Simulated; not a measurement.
**ScIn2: what a guessed cell relaxes into**

Aim: relax a trial structure of ScIn2 and see where it ends.

Method: DFT PBE, scalar-relativistic, plane waves, PAW.

## Step 1: The structure to begin with

The structure is cubic, space group Fm-3m (No. 225). Conventional cell: a = 7.113 Å, b = 7.113 Å, c = 7.113 Å, α = 90.00°, β = 90.00°, γ = 90.00°. Sc (site symmetry m-3m) is surrounded by 8 In at 3.08 Å. Around In (site symmetry -43m) lie 4 Sc at 3.08 Å.

Coordinates:

```
CELL_PARAMETERS angstrom
0.00000 3.55634 3.55634
3.55634 0.00000 3.55634
3.55634 3.55634 0.00000
ATOMIC_POSITIONS crystal
Sc 0.00000 0.00000 0.00000
In 0.25000 0.25000 0.25000
In 0.75000 0.75000 0.75000
```

Recipe of the guess: species swapped into a database cell of Mg2Si (Fm-3m, No. 225), with In on the Mg sites and Sc on the Si sites. Lengths come from tabulated atomic sizes and are only a guess.

## Step 2: Probe: one point on a coarse mesh

The input, input.yaml:

```yaml
crystal:
  lattice:
    - [0.0, 3.55634363, 3.55634363]
    - [3.55634363, 0.0, 3.55634363]
    - [3.55634363, 3.55634363, 0.0]
  atoms:
    - { symbol: Sc, position: [0.0, 0.0, 0.0] }
    - { symbol: In, position: [0.25, 0.25, 0.25] }
    - { symbol: In, position: [0.75, 0.75, 0.75] }
basis:
  ecutwfc: 420
kpoints:
  mp_grid: { grid: [4, 4, 4] }
hamiltonian:
  xc: pbe
scf:
  occupations: { method: gaussian, width: 0.1 }
  lower_state_search: "off"
output:
  forces: true
  stress: true
  eigenvalues: true
```

Command:

```sh
$ dft run input.yaml --threads 1 --pin off --max-ram 2560MiB --backend cpu --events-out ev --progress --plain --runs-dir out
```

What it wrote (excerpt; [...] marks lines left out):

```text
[...]
SCF converged after 6 iterations
Free energy (F): -13331.557160 eV
[...]
E sigma→0 (E₀):  -13331.548390 eV
Entropy (-TS):   -0.017541 eV (-5.847 meV/atom)
Fermi energy:    7.718807 eV
[...]
--- Forces (eV/Å), atoms counted from 1 ---
  atom   1  Sc    -0.00000000     0.00000000    -0.00000000
  atom   2  In     0.00000000     0.00000000     0.00000000
  atom   3  In     0.00000000    -0.00000000     0.00000000
[...]
--- Stress (GPa, compression-positive) ---
       -2.837723       0.000000      -0.000000
        0.000000      -2.837723       0.000000
       -0.000000       0.000000      -2.837723
  P = ⅓ Tr σ = -2.8377 GPa (-28.377 kbar)
--- Band table (eV; the first three rows and the last of 8) ---
  k-point 0: bands = ["-42.3576", "-20.9867", "-20.9867", "-20.9867", "-6.5392", "-6.5392", "-6.4756", "-6.4756", "-6.4756", "-6.3535", "-6.3535", "-6.3535", "-6.2398", "-6.2398", "0.1697", "6.7645", "6.7839", "6.7839", "6.7839", "8.9712", "8.9712", "11.8194", "11.8194"]
[...]
```

Run time: 1.8 s. Hardware: 1 thread of AMD EPYC (Zen 3), shared host; peak memory 0.36 GiB.

From the probe: pressure -2.8 GPa, largest force 0.00 eV/Å, gap on this mesh none (metal). The coarse relaxation is skipped.

## Step 3: Spin check on a coarse mesh

input.yaml: that of step 2 with these lines changed.

```diff
@@ -6,3 +6,3 @@
   atoms:
-    - { symbol: Sc, position: [0.0, 0.0, 0.0] }
+    - { symbol: Sc, position: [0.0, 0.0, 0.0], spin: 1.0 }
     - { symbol: In, position: [0.25, 0.25, 0.25] }
@@ -22 +22,4 @@
   eigenvalues: true
+  populations: true
+magnetization:
+  spin_polarized: true
```

Command:

```sh
$ dft run input.yaml --threads 1 --pin off --max-ram 2560MiB --backend cpu --events-out ev --progress --plain --runs-dir out
```

What it wrote (excerpt; [...] marks lines left out):

```text
[...]
SCF converged after 16 iterations
Magnetization: 0.0000 μB (18.5000 up, 18.5000 down)
Absolute magnetization: 0.0000 μB (∫|ρ↑−ρ↓|, with the PAW one-centre terms)
Spin contamination: 0.0000 ħ² per cell (⟨S²⟩ above its minimum at these occupations)
Per-site moments (μB) at R_I (Å): [(1.7689886156094904e-6, 1.2704521203688734), (9.1801415668873e-7, 1.2704521203688737), (9.180141565873407e-7, 1.2704521203688734)]
Free energy (F): -13331.557160 eV
[...]
E sigma→0 (E₀):  -13331.548390 eV
Entropy (-TS):   -0.017540 eV (-5.847 meV/atom)
Fermi energy:    7.718866 eV
[...]
--- Forces (eV/Å), atoms counted from 1 ---
  atom   1  Sc    -0.00000000     0.00000000     0.00000000
  atom   2  In    -0.00000000     0.00000000    -0.00000000
  atom   3  In    -0.00000000    -0.00000000     0.00000000
[...]
--- Stress (GPa, compression-positive) ---
       -2.837610       0.000000      -0.000000
        0.000000      -2.837610      -0.000000
       -0.000000       0.000000      -2.837610
  P = ⅓ Tr σ = -2.8376 GPa (-28.376 kbar)
--- Band table (eV; the first three rows and the last of 16) ---
  k-point 0 ↑: bands = ["-42.3574", "-20.9864", "-20.9864", "-20.9864", "-6.5392", "-6.5392", "-6.4756", "-6.4756", "-6.4756", "-6.3535", "-6.3535", "-6.3535", "-6.2398", "-6.2398", "0.1698", "6.7645", "6.7839", "6.7839", "6.7839", "8.9713", "8.9713", "11.8194", "11.8194"]
[...]
--- Löwdin populations: 3 sites ---
  site symbol       q [e]    m [muB]
     0     Sc     10.2407     0.0000
     1     In     13.3451     0.0000
     2     In     13.3451     0.0000
  spilling = 0.001869 (of n_electrons = 37.000000)
```

Run time: 7.9 s. Hardware: 1 thread of AMD EPYC (Zen 3), shared host; peak memory 0.38 GiB.

Per atom:

```tsv
atom	Löwdin electrons
Sc1	10.24
In2	13.35
In3	13.35
```

The same cell is solved with trial moments on Sc. The largest site moment that stays is 0.00 μB and the cell's total 0.00 μB. The workflow keeps spin only above 0.25 μB on a site, so the next run goes without spin.

## Step 4: Full relaxation

The input, input.yaml:

```yaml
crystal:
  lattice:
    - [0.0, 3.55634363, 3.55634363]
    - [3.55634363, 0.0, 3.55634363]
    - [3.55634363, 3.55634363, 0.0]
  atoms:
    - { symbol: Sc, position: [0.0, 0.0, 0.0] }
    - { symbol: In, position: [0.25, 0.25, 0.25] }
    - { symbol: In, position: [0.75, 0.75, 0.75] }
basis:
  ecutwfc: 420
kpoints:
  mp_grid: { grid: [12, 12, 12] }
hamiltonian:
  xc: pbe
scf:
  occupations: { method: gaussian, width: 0.1 }
output:
  forces: true
  stress: true
  eigenvalues: true
  write_density: true
  write_potential: true
  elf: true
  volumetric_format: npy
relax:
  adjacent_minimum: "off"
  f_tol: 0.01
  max_steps: 80
  cell: { stress_tol: 0.05 }
```

Command:

```sh
$ dft run input.yaml --threads 1 --pin off --max-ram 2560MiB --backend cpu --events-out ev --progress --plain --runs-dir out
```

What it wrote (excerpt; [...] marks lines left out):

```text
Warning: RAYON_NUM_THREADS=1 ignored (pool sized by the plan → 1); use --threads N
[...]
Pseudopotentials: kind: paw
Pseudopotential: Sc, paw, valence charge 11, recommended cutoff 420 eV (normal), Sc.paw
Pseudopotential: In, paw, valence charge 13, recommended cutoff 420 eV (normal), In.paw
Functional definition: PBE
[...]
Crystal: 3 atoms, lattice volume = 89.958 Å³
Basis set: ecut = 420 eV, 1807 PW (Γ), exchange–correlation on 72×72×72 points (8 copies of the dense FFT grid, shifted against one another)
Bands: 23, of which v1, the nominal top of the filled ones, is band 19 counted from 1 (18 counted from 0)
Symmetry: 48 space group operations
Space group: Fm-3m (ITA 225), of the structure as read, at distance tolerance 4.5e-5 Å
k-points: 72 of 1728
[...]
SCF iter   1: F=—  HF=-13331.573282 eV  |F-HF|=—  |Δ(HF+E_count)|=         —  Δρ=2.08e-3  dr2=6.73e-3  ethr=1.77e-3  ⟨swp⟩=5.6  Hψ=7632  notcnv=0
[...]
--- Stress (GPa, compression-positive) ---
       -0.011785      -0.000000       0.000000
       -0.000000      -0.011785      -0.000000
       -0.000000      -0.000000      -0.011785
  P = ⅓ Tr σ = -0.0118 GPa (-0.118 kbar)
--- Band table (eV; the first three rows and the last of 72) ---
[... band rows left out ...]
[...]
--- Relaxed structure (2 steps of the walk, 2 accepted, 1 SCFs on fresh bases) ---
  F+E_penalty+E_count = -13331.65701038 eV   max|allowed force component| = 1.658e-17 eV/Å   (the final SCF, on the basis selected at the relaxed cell)
  cell:  # Å, volume = 82.2854 Å³
    - [-1.019074406579118e-34, 3.452212554652497, 3.4522125546524975]
    - [3.452212554652497, 4.076297626316472e-34, 3.4522125546524975]
    - [3.452212554652497, 3.452212554652497, -2.038148813158236e-34]
  atoms:
    - { symbol: Sc, position: [3.18911461609248e-34, -4.512898041640302e-34, -2.707738824984181e-34] }
    - { symbol: In, position: [0.24999999999999997, 0.24999999999999997, 0.24999999999999997] }
    - { symbol: In, position: [0.7499999999999999, 0.7499999999999999, 0.7499999999999999] }
```

It took 42 s on 1 thread of AMD EPYC (Zen 3), shared host; peak memory 0.49 GiB.

The steps of the relaxation:

| step | E - E(step 1) (eV/cell) | largest force component (eV/Å) | pressure (GPa) | volume (Å³) |
| --- | --- | --- | --- | --- |
| 1 | 0.0000 | 0.0000 | -3.19 | 89.96 |
| 2 | -0.0849 | 0.0000 | -0.01 | 82.29 |
| 3 | -0.0834 | 0.0000 | -0.01 | 82.29 |

Step 1 is the start. Step 3 repeats the geometry before it on a plane-wave basis chosen anew for that cell, so its energy need not be comparable with the rows above.

Lengths and angles in the start's conventional setting:

|  | before | after | change |
| --- | --- | --- | --- |
| a (Å) | 7.113 | 6.904 | -2.9 % |
| b (Å) | 7.113 | 6.904 | -2.9 % |
| c (Å) | 7.113 | 6.904 | -2.9 % |
| volume (Å³/atom) | 29.99 | 27.43 | -8.5 % |
| shortest distance (Å) | 3.080 | 2.990 | -2.9 % |
| space group (0.01 Å) | Fm-3m | Fm-3m | same |

The run keeps the 48 symmetry operations of the start, so it could not have lowered the symmetry.

The maps below are laid out on this run's own conventional cell (a, b, c = 6.904, 6.904, 6.904 Å).

Density in a lattice plane of the grid's cell (edges 6.90 and 6.90 Å, at 0.250 of the third edge), which holds In.

Values in e/Å³, 12 rows by 12 columns:
```
 0.08  0.11  0.21  0.30  0.21  0.11  0.08  0.11  0.21  0.30  0.21  0.11
 0.12  0.21  1.18  3.66  1.18  0.21  0.12  0.21  1.18  3.66  1.18  0.21
 0.14  0.30  3.66 12.23  3.66  0.30  0.14  0.30  3.66 12.23  3.66  0.30
 0.12  0.21  1.18  3.66  1.18  0.21  0.12  0.21  1.18  3.66  1.18  0.21
 0.08  0.11  0.21  0.30  0.21  0.11  0.08  0.11  0.21  0.30  0.21  0.11
 0.06  0.08  0.12  0.14  0.12  0.08  0.06  0.08  0.12  0.14  0.12  0.08
 0.08  0.11  0.21  0.30  0.21  0.11  0.08  0.11  0.21  0.30  0.21  0.11
 0.12  0.21  1.18  3.66  1.18  0.21  0.12  0.21  1.18  3.66  1.18  0.21
 0.14  0.30  3.66 12.23  3.66  0.30  0.14  0.30  3.66 12.23  3.66  0.30
 0.12  0.21  1.18  3.66  1.18  0.21  0.12  0.21  1.18  3.66  1.18  0.21
 0.08  0.11  0.21  0.30  0.21  0.11  0.08  0.11  0.21  0.30  0.21  0.11
 0.06  0.08  0.12  0.14  0.12  0.08  0.06  0.08  0.12  0.14  0.12  0.08
```
Columns run along the first of these edges and rows up along the second, over one cell in 12 and 12 even steps from the bottom left corner. Atoms in the plane (fractional): In at (0.25, 0.25), In at (0.75, 0.75), In at (0.25, 0.75), In at (0.75, 0.25).

ELF in the same plane.

Ten even steps from ' ' (0.00) to '@' (0.46):
```
--==**%%%%%%##%%%%%%**==--==**%%%%%%##%%%%%%**==
**##%%##++++++++++##%%##**##%%##++++++++++##%%##
@@%%##++++++==++++++##%%@@%%##++++++==++++++##%%
@@%%++++==..  ..==++++%%@@%%++++==..  ..==++++%%
@@%%++++::      ::++++%%@@%%++++::      ::++++%%
@@%%++++==..  ..==++++%%@@%%++++==..  ..==++++%%
@@%%##++++++==++++++##%%@@%%##++++++==++++++##%%
**##%%##++++++++++##%%##**##%%##++++++++++##%%##
--==**%%%%%%##%%%%%%**==--==**%%%%%%##%%%%%%**==
::--++%%@@@@@@@@@@%%++--::--++%%@@@@@@@@@@%%++--
--==**%%%%%%##%%%%%%**==--==**%%%%%%##%%%%%%**==
**##%%##++++++++++##%%##**##%%##++++++++++##%%##
@@%%##++++++==++++++##%%@@%%##++++++==++++++##%%
@@%%++++==..  ..==++++%%@@%%++++==..  ..==++++%%
@@%%++++::      ::++++%%@@%%++++::      ::++++%%
@@%%++++==..  ..==++++%%@@%%++++==..  ..==++++%%
@@%%##++++++==++++++##%%@@%%##++++++==++++++##%%
**##%%##++++++++++##%%##**##%%##++++++++++##%%##
--==**%%%%%%##%%%%%%**==--==**%%%%%%##%%%%%%**==
::--++%%@@@@@@@@@@%%++--::--++%%@@@@@@@@@@%%++--
```
Columns run along the first of these edges and rows up along the second, over one cell in 24 and 20 even steps from the bottom left corner. Atoms in the plane (fractional): In at (0.25, 0.25), In at (0.75, 0.75), In at (0.25, 0.75), In at (0.75, 0.25).

Both are smooth fields of the valence electrons: close to the nuclei they are not physical.

Maxima of ELF outside the ion cores: 0.47 between the atoms, 1.7 Å from In.

## Step 5: Relaxation repeated from the relaxed cell

input.yaml: that of step 4 with these lines changed.

```diff
@@ -2,5 +2,5 @@
   lattice:
-    - [0.0, 3.55634363, 3.55634363]
-    - [3.55634363, 0.0, 3.55634363]
-    - [3.55634363, 3.55634363, 0.0]
+    - [0.0, 3.4522125547, 3.4522125547]
+    - [3.4522125547, 0.0, 3.4522125547]
+    - [3.4522125547, 3.4522125547, 0.0]
   atoms:
```

Command:

```sh
$ dft run input.yaml --threads 1 --pin off --max-ram 2560MiB --backend cpu --events-out ev --progress --plain --runs-dir out
```

What it wrote (excerpt; [...] marks lines left out):

```text
Warning: RAYON_NUM_THREADS=1 ignored (pool sized by the plan → 1); use --threads N
[...]
[... 4 set-up lines as earlier in the session ...]
[...]
Crystal: 3 atoms, lattice volume = 82.285 Å³
Basis set: ecut = 420 eV, 1639 PW (Γ), exchange–correlation on 72×72×72 points (8 copies of the dense FFT grid, shifted against one another)
Bands: 23, of which v1, the nominal top of the filled ones, is band 19 counted from 1 (18 counted from 0)
[... 1 set-up line as earlier in the session ...]
Space group: Fm-3m (ITA 225), of the structure as read, at distance tolerance 4.3e-5 Å
k-points: 72 of 1728
[...]
SCF iter   1: F=—  HF=-13331.656096 eV  |F-HF|=—  |Δ(HF+E_count)|=         —  Δρ=1.68e-3  dr2=3.43e-3  ethr=1.77e-3  ⟨swp⟩=5.5  Hψ=7595  notcnv=0
[...]
--- Forces (eV/Å), atoms counted from 1 ---
  atom   1  Sc    -0.00000000     0.00000000     0.00000000
  atom   2  In     0.00000000     0.00000000    -0.00000000
  atom   3  In    -0.00000000     0.00000000    -0.00000000
[...]
--- Stress (GPa, compression-positive) ---
       -0.011785       0.000000      -0.000000
       -0.000000      -0.011785       0.000000
       -0.000000       0.000000      -0.011785
  P = ⅓ Tr σ = -0.0118 GPa (-0.118 kbar)
--- Band table (eV; the first three rows and the last of 72) ---
[... band rows left out ...]
[...]
--- Relaxed structure (1 steps of the walk, 1 accepted, 1 SCFs on fresh bases) ---
  F+E_penalty+E_count = -13331.65701038 eV   max|allowed force component| = 5.011e-18 eV/Å   (the final SCF, on the basis selected at the relaxed cell)
  cell:  # Å, volume = 82.2854 Å³
    - [0.0, 3.4522125547, 3.4522125547]
    - [3.4522125547, 0.0, 3.4522125547]
    - [3.4522125547, 3.4522125547, 0.0]
  atoms:
    - { symbol: Sc, position: [0.0, 0.0, 0.0] }
    - { symbol: In, position: [0.25, 0.25, 0.25] }
    - { symbol: In, position: [0.7499999999999999, 0.7499999999999999, 0.7499999999999999] }
```

Wall time 26 s (1 thread of AMD EPYC (Zen 3), shared host); peak memory 0.48 GiB.

Step by step:

| step | energy from step 1 (eV/cell) | largest force component (eV/Å) | pressure (GPa) | volume (Å³) |
| --- | --- | --- | --- | --- |
| 1 | 0.0000 | 0.0000 | -0.01 | 82.29 |
| 2 | 0.0000 | 0.0000 | -0.01 | 82.29 |

Step 1 is the start. Step 2 repeats the geometry before it on a plane-wave basis chosen anew for that cell, so its energy need not be comparable with the rows above.

Lengths and angles in the start's conventional setting:

|  | before | after | change |
| --- | --- | --- | --- |
| a (Å) | 6.904 | 6.904 | 0.0 % |
| b (Å) | 6.904 | 6.904 | 0.0 % |
| c (Å) | 6.904 | 6.904 | 0.0 % |
| volume (Å³/atom) | 27.43 | 27.43 | 0.0 % |
| shortest distance (Å) | 2.990 | 2.990 | 0.0 % |
| space group (0.01 Å) | Fm-3m | Fm-3m | same |

The run keeps the 48 symmetry operations of the start, so it could not have lowered the symmetry.

The maps below are laid out on this run's own conventional cell (a, b, c = 6.904, 6.904, 6.904 Å).

Density in a lattice plane of the grid's cell (edges 6.90 and 6.90 Å, at 0.250 of the third edge), which holds In.

Ten even steps from ' ' (0.06 e/Å³) to '@' (12.23 e/Å³):
```
                                                
                                                
          ......                  ......        
        ..==**==..              ..==**==..      
        ::##@@##::              ::##@@##::      
        ..==**==..              ..==**==..      
          ......                  ......        
                                                
                                                
                                                
                                                
                                                
          ......                  ......        
        ..==**==..              ..==**==..      
        ::##@@##::              ::##@@##::      
        ..==**==..              ..==**==..      
          ......                  ......        
                                                
                                                
                                                
```
Columns run along the first of these edges and rows up along the second, over one cell in 24 and 20 even steps from the bottom left corner. Atoms in the plane (fractional): In at (0.25, 0.25), In at (0.75, 0.75), In at (0.25, 0.75), In at (0.75, 0.25).

ELF in the same plane.

Values, 12 rows by 12 columns:
```
0.25 0.36 0.30 0.25 0.30 0.36 0.25 0.36 0.30 0.25 0.30 0.36
0.44 0.30 0.27 0.12 0.27 0.30 0.44 0.30 0.27 0.12 0.27 0.30
0.46 0.25 0.12 0.00 0.12 0.25 0.46 0.25 0.12 0.00 0.12 0.25
0.44 0.30 0.27 0.12 0.27 0.30 0.44 0.30 0.27 0.12 0.27 0.30
0.25 0.36 0.30 0.25 0.30 0.36 0.25 0.36 0.30 0.25 0.30 0.36
0.11 0.25 0.44 0.46 0.44 0.25 0.11 0.25 0.44 0.46 0.44 0.25
0.25 0.36 0.30 0.25 0.30 0.36 0.25 0.36 0.30 0.25 0.30 0.36
0.44 0.30 0.27 0.12 0.27 0.30 0.44 0.30 0.27 0.12 0.27 0.30
0.46 0.25 0.12 0.00 0.12 0.25 0.46 0.25 0.12 0.00 0.12 0.25
0.44 0.30 0.27 0.12 0.27 0.30 0.44 0.30 0.27 0.12 0.27 0.30
0.25 0.36 0.30 0.25 0.30 0.36 0.25 0.36 0.30 0.25 0.30 0.36
0.11 0.25 0.44 0.46 0.44 0.25 0.11 0.25 0.44 0.46 0.44 0.25
```
Columns run along the first of these edges and rows up along the second, over one cell in 12 and 12 even steps from the bottom left corner. Atoms in the plane (fractional): In at (0.25, 0.25), In at (0.75, 0.75), In at (0.25, 0.75), In at (0.75, 0.25).

Both are smooth fields of the valence electrons: close to the nuclei they are not physical.

Maxima of ELF outside the ion cores: 0.47 between the atoms, 1.7 Å from In.

## Step 6: Summary of results

| quantity | value |
| --- | --- |
| symmetry at the end (tolerance 0.05 Å) | space group Fm-3m (No. 225) |
| conventional cell | a = 6.904 Å, b = 6.904 Å, c = 6.904 Å, α = 90.00°, β = 90.00°, γ = 90.00° |
| volume | 27.43 Å³/atom |
| energy over the elements | -0.05 eV/atom |
| gap on the mesh | none (metal) |

The space group Fm-3m (No. 225) is kept, and the volume per atom shrinks by 8.5 % from the first guess. A negative formation energy is needed for stability but isn't enough; other structures and compounds were not set against it here. No finished test with a distortion of lower symmetry is shown, so the end may be a saddle point. Other magnetic orders were not searched.
